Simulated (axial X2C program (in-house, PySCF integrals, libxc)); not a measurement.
# DsF: properties at the nuclei

Aim: properties at the nuclei of DsF, with spin–orbit coupling in the Hamiltonian from the start.

Program: an in-house X2C program for linear molecules on PySCF integrals. Level of theory: two-component X2C with atomic mean-field terms, Ds dyall-cv3z, F dyall-av3z. These are calculated values, not measurements.

**1. Input**

The input, task.json:

```json
{"zs": [110, 9], "q": 0, "bas": ["dyall-cv3z", "dyall-av3z"], "r0": 1.92, "levels": ["PBE0", "HF", "r2SCAN", "PBE", "BP86"], "nst": 3}
```

Keys: zs atomic numbers; q charge; bas basis sets; r0 starting distance in Å; levels methods (HF also brings MP2); nst determinants followed.

Launch:

```bash
$ python soeom_b.py task.json out
```

Nuclei are Gaussian, cores are contracted, and the Gaunt term is on.

**2. Expectation values, lowest determinant**

R = 1.887 Å. State: Ω = 3/2 (excess of +ω over −ω: ω = 3/2).

Output of the PBE0 run:

```text
two-component X2C + atomic mean field  PBE0
basis functions 275  fitting functions 1215  grid points 5077
iter        total energy     max residual
   1     -45065.885557173     2.18e+01
   2     -45070.216957687     6.44e-02
   3     -45070.084515719     1.19e-01
   4     -45070.272924198     2.04e-02
   5     -45070.279033427     4.84e-03
   6     -45070.279369963     9.44e-04
   7     -45070.279381767     3.16e-04
   8     -45070.279383332     9.25e-05
   9     -45070.279383608     3.73e-05
  10     -45070.279383676     1.04e-05
  11     -45070.279383686     4.84e-06
  12     -45070.279383689     3.52e-06
  13     -45070.279383690     2.03e-06
converged
one-electron -61116.73658717  Coulomb 16532.21751221  exact exchange -172.49737906  xc functional -532.50584509  nuclear repulsion 277.62874341  atomic mean-field constant -58.38582799
```

The highest occupied spinor is 100% Ds d.

```tsv
level	Eeff magnitude (GV/cm)	Ws magnitude Ds (kHz)	A∥/gI Ds (MHz)	qzz Ds (a.u.)	A∥/gI F (MHz)	qzz F (a.u.)	μ (D)
PBE0	327	532	4040	4.48	41.5	1.98	-1.42
HF	1190	1920	6280	-13.62	62.6	1.55	-1.94
r2SCAN	396	647	5650	6.02	50.3	1.94	-1.16
PBE	184	303	2980	9.11	44	1.99	-1.08
BP86	176	290	2870	9.23	43.2	2.00	-1.05
```

Eeff is the effective electric field on the electron dipole moment in this Ω state and Ws the scalar–pseudoscalar constant (defined with the proton number Z and per Ω); A∥ is the parallel hyperfine constant, which follows by multiplying with the nuclear g factor gI = μI/(I μN); qzz is the electric field gradient, eQq0 = 234.96 MHz × Q/barn × qzz; μ is positive if F is the positive end. The operators were transformed with the bare-nucleus X2C matrices.

**3. Expectation values, a higher determinant**

R = 1.887 Å. State: Ω = 5/2 (excess of +ω over −ω: ω = 5/2), 0.06 eV above the lowest in the PBE0 search for states (made at or near this distance, with looser thresholds).

Output of the PBE0 run:

```text
two-component X2C + atomic mean field  PBE0
basis functions 275  fitting functions 1215  grid points 5077
iter        total energy     max residual
   1     -45065.888423555     2.16e+01
   2     -45070.211589985     6.44e-02
   3     -45070.062094214     1.20e-01
   4     -45070.270228411     1.75e-02
   5     -45070.275423981     4.47e-03
   6     -45070.275723152     9.19e-04
   7     -45070.275736172     2.27e-04
   8     -45070.275737256     6.98e-05
   9     -45070.275737389     2.44e-05
  10     -45070.275737426     9.08e-06
  11     -45070.275737433     4.66e-06
  12     -45070.275737435     2.84e-06
  13     -45070.275737436     1.50e-06
converged
one-electron -61117.21280431  Coulomb 16532.71475299  exact exchange -172.50185765  xc functional -532.51874388  nuclear repulsion 277.62874341  atomic mean-field constant -58.38582799
```

The highest occupied spinor is 82% Ds d, 12% F p, 2% F d.

```tsv
level	Eeff magnitude (GV/cm)	Ws magnitude Ds (kHz)	A∥/gI Ds (MHz)	qzz Ds (a.u.)	A∥/gI F (MHz)	qzz F (a.u.)	μ (D)
PBE0	64.3	59	788	-5.66	-2.93	2.55	-1.71
HF	648	621	-71.9	-17.40	-9.66	2.23	-2.19
r2SCAN	126	118	764	-3.04	-3.25	2.71	-1.52
PBE	40.9	37	872	-2.34	-1.76	2.57	-1.41
BP86	39.4	35.7	853	-2.34	-1.55	2.57	-1.38
```

**4. Expectation values, a higher determinant**

R = 1.887 Å. State: Ω = 9/2 (excess of +ω over −ω: ω = 1/2, ω = 3/2, ω = 5/2), 0.42 eV above the lowest in the PBE0 search for states (made at or near this distance, with looser thresholds).

Output of the PBE0 run:

```text
two-component X2C + atomic mean field  PBE0
basis functions 275  fitting functions 1215  grid points 5077
iter        total energy     max residual
   1     -45065.818654524     2.05e+01
   2     -45070.197630116     6.31e-02
   3     -45070.054737195     1.14e-01
   4     -45070.253460945     2.47e-02
   5     -45070.260082932     3.96e-03
   6     -45070.260309456     9.18e-04
   7     -45070.260322518     2.14e-04
   8     -45070.260323284     6.40e-05
   9     -45070.260323395     4.75e-05
  10     -45070.260323434     6.45e-06
  11     -45070.260323436     1.87e-06
  12     -45070.260323436     4.36e-07
converged
one-electron -61114.97219326  Coulomb 16530.49481326  exact exchange -172.51004624  xc functional -532.51581263  nuclear repulsion 277.62874341  atomic mean-field constant -58.38582799
```

The highest occupied spinor is 53% Ds d, 18% Ds p, 16% F p.

```tsv
level	Eeff magnitude (GV/cm)	Ws magnitude Ds (kHz)	A∥/gI Ds (MHz)	qzz Ds (a.u.)	A∥/gI F (MHz)	qzz F (a.u.)	μ (D)
PBE0	550	297	2650	-21.69	55.7	1.44	-1.11
HF	687	371	2660	-35.17	46.8	1.47	-1.78
r2SCAN	560	303	2960	-20.19	60	1.34	-0.87
PBE	469	254	2570	-17.67	58.8	1.34	-0.75
BP86	466	252	2560	-17.57	58.4	1.34	-0.72
```

**5. Results**

| quantity | value |
| --- | --- |
| lowest determinant | Ω = 3/2 (excess of +ω over −ω: ω = 3/2) |
| Eeff magnitude (GV/cm), PBE0 | 327 |
| Ws magnitude Ds (kHz), PBE0 | 532 |
| A∥/gI Ds (MHz), PBE0 | 4040 |
| qzz Ds (a.u.), PBE0 | 4.48 |
| higher determinant | Ω = 5/2 (excess of +ω over −ω: ω = 5/2) |
| Eeff magnitude (GV/cm), PBE0, higher determinant | 64.3 |
| Ws magnitude Ds (kHz), PBE0, higher determinant | 59 |
| A∥/gI Ds (MHz), PBE0, higher determinant | 788 |
| qzz Ds (a.u.), PBE0, higher determinant | -5.66 |
| higher determinant | Ω = 9/2 (excess of +ω over −ω: ω = 1/2, ω = 3/2, ω = 5/2) |
| Eeff magnitude (GV/cm), PBE0, higher determinant | 550 |
| Ws magnitude Ds (kHz), PBE0, higher determinant | 297 |
| A∥/gI Ds (MHz), PBE0, higher determinant | 2650 |
| qzz Ds (a.u.), PBE0, higher determinant | -21.69 |

In the first state, the effective field runs from 176 to 1190 GV/cm over the mean-field levels, so the levels don't agree on it. The expectation values come from single determinants, which for open shells can mix terms of unlike spin or miss the lowest Ω, so a determinant need not be a state. Eeff is the effective electric field on the electron dipole moment in this Ω state and Ws the scalar–pseudoscalar constant (defined with the proton number Z and per Ω); A∥ is the parallel hyperfine constant, which follows by multiplying with the nuclear g factor gI = μI/(I μN); qzz is the electric field gradient, eQq0 = 234.96 MHz × Q/barn × qzz; μ is positive if F is the positive end. The operators were transformed with the bare-nucleus X2C matrices. A second determinant lies within 0.1 eV of the first, so their order is not settled at this level.

Run times: 3 timed runs behind this (inputs of 2 atoms) needed 7.4 to 9 s of wall time each, on one thread of Intel Xeon at 2.3 GHz. The hosts were shared with other jobs, which can slow a run.
